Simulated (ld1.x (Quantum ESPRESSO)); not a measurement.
# A PAW potential for ruthenium, from input to tests

Task: generate the file, and judge it by its errors in other configurations, its logarithmic derivatives, its ghosts and its cutoff.

The numbers are computed with ld1.x (Quantum ESPRESSO) 7.5 (PBE, scalar-relativistic, spin-unpolarised reference atom).

## (1) The atom and the settings

Typed settings, in words:

```json
{"element": "ruthenium (Ru, Z = 44)", "type": "PAW", "frozen core": "[Ar] 3d10", "valence charge": "16", "reference configuration": "4s2 4p6 4d7 5s1 5p0", "partial waves": "4s (bound): rcut 1.75, rcutus 2.20 bohr; 5s (bound): rcut 1.75, rcutus 2.20 bohr; 4p (bound): rcut 1.65, rcutus 1.90 bohr; 5p (bound, empty): rcut 1.65, rcutus 1.90 bohr; 4d (bound): rcut 1.45, rcutus 1.85 bohr; 4d channel at 0.05 Ry: rcut 1.45, rcutus 1.85 bohr", "local potential": "all-electron potential smoothed inside 2.00 bohr (lloc = -1)", "core correction": "Bessel-smoothed model core, default radius (core density twice the valence density)", "augmentation charge": "PSQ, inside the norm-conserving radii"}
```

## (2) Generation

Input file Ru.in:

```
 &input
   title='Ru', zed=44., rel=1, dft='PBE', iswitch=3,
   config='[Kr] 4d7 5s1 5p0',
   nld=3, rlderiv=2.40, eminld=-8.0, emaxld=5.0, deld=0.04
 /
 &inputp
   pseudotype=3, lpaw=.true., tm=.true., lloc=-1, rcloc=2.00,
   nlcc=.true., new_core_ps=.true.,
   which_augfun='PSQ', rmatch_augfun_nc=.true.,
   file_pseudopw='Ru.UPF', file_wfcaegen='ae.wfc', file_wfcncgen='nc.wfc', file_beta='beta', file_chi='chi', file_wfcusgen='us.wfc'
 /
6
4S  1  0   2.00   0.00  1.75  2.20  0.0
5S  2  0   1.00   0.00  1.75  2.20  0.0
4P  2  1   6.00   0.00  1.65  1.90  0.0
5P  3  1   0.00   0.00  1.65  1.90  0.0
4D  3  2   7.00   0.00  1.45  1.85  0.0
4D  3  2   0.00   0.05  1.45  1.85  0.0
 &test
   configts(1)='4s2 4p6 4d7 5s1 5p0'
 /
```

The run is started by

```
$ ld1.x < Ru.in > Ru.out
```

What the program wrote to Ru.out (without the banner and most projector matrices):

```text
     Program LD1 v.7.5
     --------------------------- All-electron run ----------------------------

     Ru
     scalar relativistic calculation

     atomic number is 44.00
     dft =PBE   lsd =0 sic =0 latt =0  beta=0.20 tr2=1.0E-14
     Exchange-correlation= PBE
                           (   1   4   3   4   0   0   0)
     mesh =1233 r(mesh) = 101.06970 a.u. xmin = -7.00 dx = 0.01250
     1 Ry =  13.60569312 eV, c = 137.03599908

     n l     nl                  e(Ry)          e(Ha)          e(eV)
     1 0     1S 1( 2.00)     -1612.3846      -806.1923    -21937.6096
     2 0     2S 1( 2.00)      -231.8268      -115.9134     -3154.1644
     2 1     2P 1( 6.00)      -207.6229      -103.8115     -2824.8535
     3 0     3S 1( 2.00)       -40.8245       -20.4122      -555.4456
     3 1     3P 1( 6.00)       -32.8704       -16.4352      -447.2241
     4 0     4S 1( 2.00)        -5.6131        -2.8066       -76.3706
     4 1     4P 1( 6.00)        -3.4115        -1.7057       -46.4157
     3 2     3D 1(10.00)       -20.0737       -10.0369      -273.1169
     4 2     4D 1( 7.00)        -0.3823        -0.1912        -5.2021
     5 0     5S 1( 1.00)        -0.3116        -0.1558        -4.2393
     5 1     5P 1( 0.00)        -0.0671        -0.0335        -0.9124

     final scf error:  6.1E-15 reached in  31 iterations

     Etot =   -9061.510603 Ry,   -4530.755302 Ha, -123288.132501 eV

     Ekin =    9370.519994 Ry,    4685.259997 Ha,  127492.419439 eV
     Encl =  -21859.366718 Ry,  -10929.683359 Ha, -297411.835423 eV
     Eh   =    3694.086781 Ry,    1847.043390 Ha,   50260.611109 eV
     Exc  =    -266.750660 Ry,    -133.375330 Ha,   -3629.327625 eV

     normalization and overlap integrals

     s(1S/1S) =  1.000000  <r> =   0.0334  <r2> =    0.0015  r(max) =   0.0216
     s(2S/2S) =  1.000000  <r> =   0.1457  <r2> =    0.0250  r(max) =   0.1229
     s(2P/2P) =  1.000000  <r> =   0.1270  <r2> =    0.0197  r(max) =   0.0981
     s(3S/3S) =  1.000000  <r> =   0.4027  <r2> =    0.1856  r(max) =   0.3600
     s(3P/3P) =  1.000000  <r> =   0.4030  <r2> =    0.1888  r(max) =   0.3555
     s(4S/4S) =  1.000000  <r> =   1.0189  <r2> =    1.1771  r(max) =   0.9193
     s(4P/4P) =  1.000000  <r> =   1.1285  <r2> =    1.4617  r(max) =   0.9785
     s(3D/3D) =  1.000000  <r> =   0.3841  <r2> =    0.1767  r(max) =   0.3022
     s(4D/4D) =  1.000000  <r> =   1.7020  <r2> =    3.6414  r(max) =   1.2102
     s(5S/5S) =  1.000000  <r> =   3.3894  <r2> =   13.3290  r(max) =   2.7273
     s(5P/5P) =  1.000000  <r> =   5.3169  <r2> =   33.9885  r(max) =   3.9682

     ------------------------ End of All-electron run ------------------------

     --------------------- Generating PAW atomic setup --------------------

      Generating local potential from pseudized AE potential:
      Matching radius rcloc =   2.0000

      Local pseudo, rcloc= 1.995 Estimated cut-off energy=     6.33 Ry

      Computing core charge for nlcc:

       r > 0.66 : true rho core
      Core charge pseudized with two Bessel functions
      Integrated core pseudo-charge :  16.36
      Wfc-us  4S rcutus= 2.205  Estimated cut-off energy=    12.11 Ry
      Wfc-us  5S rcutus= 2.205  Estimated cut-off energy=    24.63 Ry
      Wfc-us  4P rcutus= 1.898  Estimated cut-off energy=    23.88 Ry
      Wfc-us  5P rcutus= 1.898  Estimated cut-off energy=    44.47 Ry
      Wfc-us  4D rcutus= 1.851  Estimated cut-off energy=    33.63 Ry
      Wfc-us  4D rcutus= 1.851  Estimated cut-off energy=    35.59 Ry

     Required augmentation: PSQ   radius:    2.200000

     Q pseudized with Bessel functions
     Expected ecutrho=     198.5065 due to l1=  2   l2=  2

     Estimated PAW energy = -430.996979 Ryd

     The PAW screened D coefficients
    -2.44767     2.23923     0.00000     0.00000     0.00000     0.00000
     2.23923     1.90805     0.00000     0.00000     0.00000     0.00000
     0.00000     0.00000    -2.10705    -0.02936     0.00000     0.00000
     0.00000     0.00000    -0.02936    -0.18679     0.00000     0.00000
     0.00000     0.00000     0.00000     0.00000    -0.91614    -0.57687
     0.00000     0.00000     0.00000     0.00000    -0.57687    -0.36142

     The PAW descreened D coefficients (US)
     0.40733    -0.58068     0.00000     0.00000     0.00000     0.00000
    -0.58068    -2.73267     0.00000     0.00000     0.00000     0.00000
     0.00000     0.00000    -0.32326    -0.74582     0.00000     0.00000
     0.00000     0.00000    -0.74582    -0.84286     0.00000     0.00000
     0.00000     0.00000     0.00000     0.00000    -0.02108     0.04583
     0.00000     0.00000     0.00000     0.00000     0.04583     0.06607

     ------------------- End of pseudopotential generation -------------------

     [... the all-electron block is printed once more ...]


     Computing logarithmic derivative in   2.39188
     Computing logarithmic derivative in   2.39188
     Computing the partial wave expansion
     R is outside the sphere for l=    0 j= 0.00
     R is outside the sphere for l=    0 j= 0.00
     R is outside the sphere for l=    1 j= 0.00
     R is outside the sphere for l=    1 j= 0.00
     R is outside the sphere for l=    2 j= 0.00
     R is outside the sphere for l=    2 j= 0.00

     ---------------------- Testing the pseudopotential ----------------------

     Ru
     scalar relativistic calculation

     atomic number is 44.00   valence charge is 16.00
     dft = SLA  PW   PBX  PBC   lsd =0 sic =0 latt =0  beta=0.20 tr2=1.0E-14
     mesh =1233 r(mesh) = 101.06970 xmin = -7.00 dx = 0.01250

     n l     nl             e AE (Ry)        e PS (Ry)    De AE-PS (Ry)
     1 0     4S   1( 2.00)       -5.61314       -5.61313       -0.00001
     2 1     4P   1( 6.00)       -3.41149       -3.41148       -0.00001
     3 2     4D   1( 7.00)       -0.38235       -0.38235       -0.00000
     2 0     5S   1( 1.00)       -0.31159       -0.31159       -0.00000
     3 1     5P   1( 0.00)       -0.06706       -0.06706       -0.00000

     eps = 8.6E-17  iter =  6

     Etot =   -9061.510603 Ry,   -4530.755302 Ha, -123288.132501 eV
     Etotps =  -430.996983 Ry,    -215.498492 Ha,   -5864.012691 eV

     Ekin =     260.752901 Ry,     130.376451 Ha,    3547.723954 eV
     Encl =    -586.310018 Ry,    -293.155009 Ha,   -7977.154179 eV
     Ehrt =     161.310833 Ry,      80.655416 Ha,    2194.745690 eV
     Ecxc =    -266.750699 Ry,    -133.375350 Ha,   -3629.328157 eV
     (Ecc =     -69.056373 Ry,     -34.528187 Ha,    -939.559823 eV)

     ---------------------- End of pseudopotential test ----------------------
```

Wall time 2.1 s (1 thread, shared host). (Generation and the later configuration tests together.)

All-electron and pseudo partial waves u(r) = r·R(r), from the program's wave files:

```tsv
r (bohr)	4d AE	4d PS	4s AE	4s PS
0.110	-0.1868	0.0020	0.3913	0.1528
0.220	-0.3834	0.0154	-0.3772	0.2993
0.330	-0.3184	0.0494	-0.6115	0.4338
0.440	-0.1002	0.1089	-0.2061	0.5512
0.550	0.1531	0.1936	0.3499	0.6472
0.660	0.3793	0.2981	0.7914	0.7191
0.770	0.5562	0.4129	1.0516	0.7652
0.880	0.6805	0.5264	1.1507	0.7854
0.990	0.7580	0.6269	1.1350	0.7811
1.100	0.7978	0.7050	1.0496	0.7547
1.210	0.8096	0.7552	0.9301	0.7096
1.320	0.8015	0.7766	0.7998	0.6502
1.430	0.7800	0.7725	0.6730	0.5809
1.540	0.7500	0.7497	0.5573	0.5066
1.650	0.7149	0.7157	0.4559	0.4317
1.760	0.6772	0.6773	0.3694	0.3600
1.870	0.6385	0.6385	0.2972	0.2945
1.980	0.6001	0.6001	0.2377	0.2373
2.090	0.5626	0.5626	0.1892	0.1892
2.200	0.5265	0.5265	0.1500	0.1500
2.310	0.4921	0.4921	0.1186	0.1186
2.420	0.4595	0.4595	0.0935	0.0935
2.530	0.4287	0.4287	0.0735	0.0735
2.640	0.3998	0.3998	0.0577	0.0577
2.750	0.3726	0.3726	0.0452	0.0452
2.860	0.3473	0.3473	0.0354	0.0354
```

## (3) Transferability test

Input file Ru.test.in:

```
 &input
   title='Ru', zed=44., rel=1, dft='PBE', iswitch=2,
   config='[Kr] 4d7 5s1 5p0'
 /
 &test
   file_pseudo='Ru.UPF', nconf=8,
   configts(1)='4s2 4p6 4d7 5s1 5p0',
   configts(2)='4s2 4p6 4d7 5s0 5p0',
   configts(3)='4s2 4p6 4d6 5s0 5p0',
   configts(4)='4s2 4p6 4d5 5s0 5p0',
   configts(5)='4s2 4p6 4d6 5s1 5p0',
   configts(6)='4s2 4p6 4d7 5s0.5 5p0',
   configts(7)='4s2 4p6 4d6 5s2 5p0',
   configts(8)='4s1 4p6 4d7 5s1 5p0'
 /
```

The run is started by

```
$ ld1.x < Ru.test.in > Ru.test.out
```

Ru.test.out, the pseudopotential blocks:

```text
     ---------------------- Testing the pseudopotential ----------------------

     Ru
     scalar relativistic calculation

     atomic number is 44.00   valence charge is 16.00
     dft =SLA  PW   PBX  PBC   lsd =0 sic =0 latt =0  beta=0.20 tr2=1.0E-14
     mesh =1233 r(mesh) = 101.06970 xmin = -7.00 dx = 0.01250

     n l     nl             e AE (Ry)        e PS (Ry)    De AE-PS (Ry)
     1 0     4S   1( 2.00)       -5.61314       -5.61313       -0.00001
     2 1     4P   1( 6.00)       -3.41149       -3.41148       -0.00001
     3 2     4D   1( 7.00)       -0.38235       -0.38235       -0.00000
     2 0     5S   1( 1.00)       -0.31159       -0.31159       -0.00000
     3 1     5P   1( 0.00)       -0.06706       -0.06706       -0.00000

     eps = 6.9E-17  iter =  6

     Etot =   -9061.510603 Ry,   -4530.755302 Ha, -123288.132501 eV
     Etotps =  -430.996983 Ry,    -215.498492 Ha,   -5864.012691 eV

     Ekin =     260.752901 Ry,     130.376451 Ha,    3547.723955 eV
     Encl =    -586.310018 Ry,    -293.155009 Ha,   -7977.154179 eV
     Ehrt =     161.310833 Ry,      80.655416 Ha,    2194.745691 eV
     Ecxc =    -266.750699 Ry,    -133.375350 Ha,   -3629.328157 eV
     (Ecc =     -69.056373 Ry,     -34.528187 Ha,    -939.559823 eV)

     ---------------------- End of pseudopotential test ----------------------

     ---------------------- Testing the pseudopotential ----------------------

     Ru
     [...]
     n l     nl             e AE (Ry)        e PS (Ry)    De AE-PS (Ry)
     1 0     4S   1( 2.00)       -6.15718       -6.15689       -0.00029
     2 1     4P   1( 6.00)       -3.95809       -3.95800       -0.00008
     3 2     4D   1( 7.00)       -0.92189       -0.92196        0.00007
     2 0     5S   1( 0.00)       -0.77142       -0.77139       -0.00002
     3 1     5P   1( 0.00)       -0.44984       -0.44993        0.00009

     eps = 8.5E-15  iter = 13

     Etot =   -9060.974636 Ry,   -4530.487318 Ha, -123280.840289 eV
     Etotps =  -430.460894 Ry,    -215.230447 Ha,   -5856.718825 eV
     dEtot_ae =       0.535968 Ry
     dEtot_ps =       0.536089 Ry,   Delta E=      -0.000122 Ry

     [...]
     ---------------------- End of pseudopotential test ----------------------

     ---------------------- Testing the pseudopotential ----------------------

     Ru
     [...]
     n l     nl             e AE (Ry)        e PS (Ry)    De AE-PS (Ry)
     1 0     4S   1( 2.00)       -7.09306       -7.09263       -0.00043
     2 1     4P   1( 6.00)       -4.88131       -4.88082       -0.00048
     3 2     4D   1( 6.00)       -1.77401       -1.77372       -0.00029
     2 0     5S   1( 0.00)       -1.40128       -1.40123       -0.00005
     3 1     5P   1( 0.00)       -0.98924       -0.98957        0.00033

     eps = 3.6E-15  iter = 17

     Etot =   -9059.637961 Ry,   -4529.818980 Ha, -123262.653900 eV
     Etotps =  -429.124298 Ry,    -214.562149 Ha,   -5838.533508 eV
     dEtot_ae =       1.872643 Ry
     dEtot_ps =       1.872685 Ry,   Delta E=      -0.000043 Ry

     [...]
     ---------------------- End of pseudopotential test ----------------------
```

5 tests gave no usable energy difference (4s2 4p6 4d5 5s0 5p0; 4s2 4p6 4d6 5s1 5p0; 4s2 4p6 4d7 5s0.5 5p0; 4s2 4p6 4d6 5s2 5p0; others); the test run stopped with "negative rho".

The tests as a table, with energies relative to 4s2 4p6 4d7 5s1 5p0.

```csv
valence configuration,charge,ΔE all-electron (eV),error AE − PS (meV)
4s2 4p6 4d7 5s0 5p0,+1,7.292,-1.7
4s2 4p6 4d6 5s0 5p0,+2,25.479,-0.6
```

## (4) Scattering by logarithmic derivatives

Taken from the files of the generation run. The phase is arctan(r·u′/u) with u = r·R, unwrapped, with energies in Ry. A pole is an energy at which the radial function vanishes at the test radius. The pseudo phase is shifted by a multiple of π to meet the all-electron one at the reference energy. Levels narrower than the energy grid can be missing from the poles. Left out: s, where the overlap operator is not positive , so their phases aren't trusted. The last column is the largest difference on the grid between −1 and +1 Ry.

```tsv
channel	radius (bohr)	reference (Ry)	poles AE	poles PS	window around the reference with phases within 0.05 rad (Ry)	largest difference near zero (rad)
p	2.39	-0.07	-3.29, 4.86	-3.29, 4.09	below 4.0	0.012
d	2.39	-0.38	0.18	0.18	below 3.0	0.000
```

Phases (rad) along the scan:

```tsv
E (Ry)	p AE	p PS	d AE	d PS
-8.00	1.413	1.413	1.423	1.423
-7.52	1.407	1.407	1.418	1.418
-7.04	1.401	1.400	1.413	1.413
-6.56	1.393	1.393	1.407	1.407
-6.08	1.384	1.383	1.400	1.400
-5.60	1.372	1.372	1.393	1.393
-5.12	1.357	1.356	1.384	1.385
-4.64	1.335	1.334	1.374	1.375
-4.16	1.292	1.291	1.363	1.363
-3.68	1.070	1.069	1.348	1.348
-3.20	-1.642	-1.642	1.330	1.330
-2.72	-1.757	-1.757	1.305	1.305
-2.24	-1.804	-1.804	1.270	1.270
-1.76	-1.844	-1.845	1.213	1.213
-1.28	-1.892	-1.892	1.093	1.093
-0.80	-1.955	-1.955	0.644	0.643
-0.32	-2.051	-2.051	-1.128	-1.128
0.16	-2.220	-2.220	-1.564	-1.564
0.64	-2.568	-2.573	-1.699	-1.699
1.12	-3.272	-3.296	-1.789	-1.789
1.60	-3.957	-3.989	-1.881	-1.880
2.08	-4.290	-4.321	-2.008	-2.005
2.56	-4.453	-4.484	-2.235	-2.223
3.04	-4.547	-4.581	-2.747	-2.700
3.52	-4.609	-4.648	-3.614	-3.532
4.00	-4.653	-4.703	-4.145	-4.091
4.48	-4.689	-4.755	-4.375	-4.338
4.96	-4.718	-4.813	-4.494	-4.464
```

## (5) Cutoff and ghost test in a Bessel basis

A separate test, outside the generator: the pseudo-atom's Hamiltonian at the reference potential is diagonalised in spherical Bessel functions j_l(qr) that vanish at 20 bohr, with q² up to the cutoff.

No cutoffs are read. The overlap operator is not positive in s (lowest eigenvalue -0.116), so the test is not defined there. The ghost test is not conclusive.

## (6) What came out

```
                                                quantity                                                 value
                                                 cutoffs                                        not determined
                                            bound ghosts                                        not determined
                            largest test error (AE − PS)  -1.7 meV, for 4s2 4p6 4d7 5s0 5p0 (5 tests unsolved)
largest phase difference near zero energy, channels read                                             0.012 rad
         lowest eigenvalue of the overlap (Bessel basis)                                            -0.116 (s)
               density cutoff estimated by the generator                                                199 Ry
```

What this shows: The overlap operator is not positive definite in s, so a plane-wave run would break down once the basis is large enough. By total energies transferability is very good where solved: the largest error is 1.7 meV on 7.3 eV, for 4s2 4p6 4d7 5s0 5p0. The test run broke off, so later configurations gave nothing; the verdict rests on few tests. No cutoffs are read. Ghosts could not be judged. Near zero energy the phases of the channels with partial waves that could be evaluated agree within 0.012 rad.
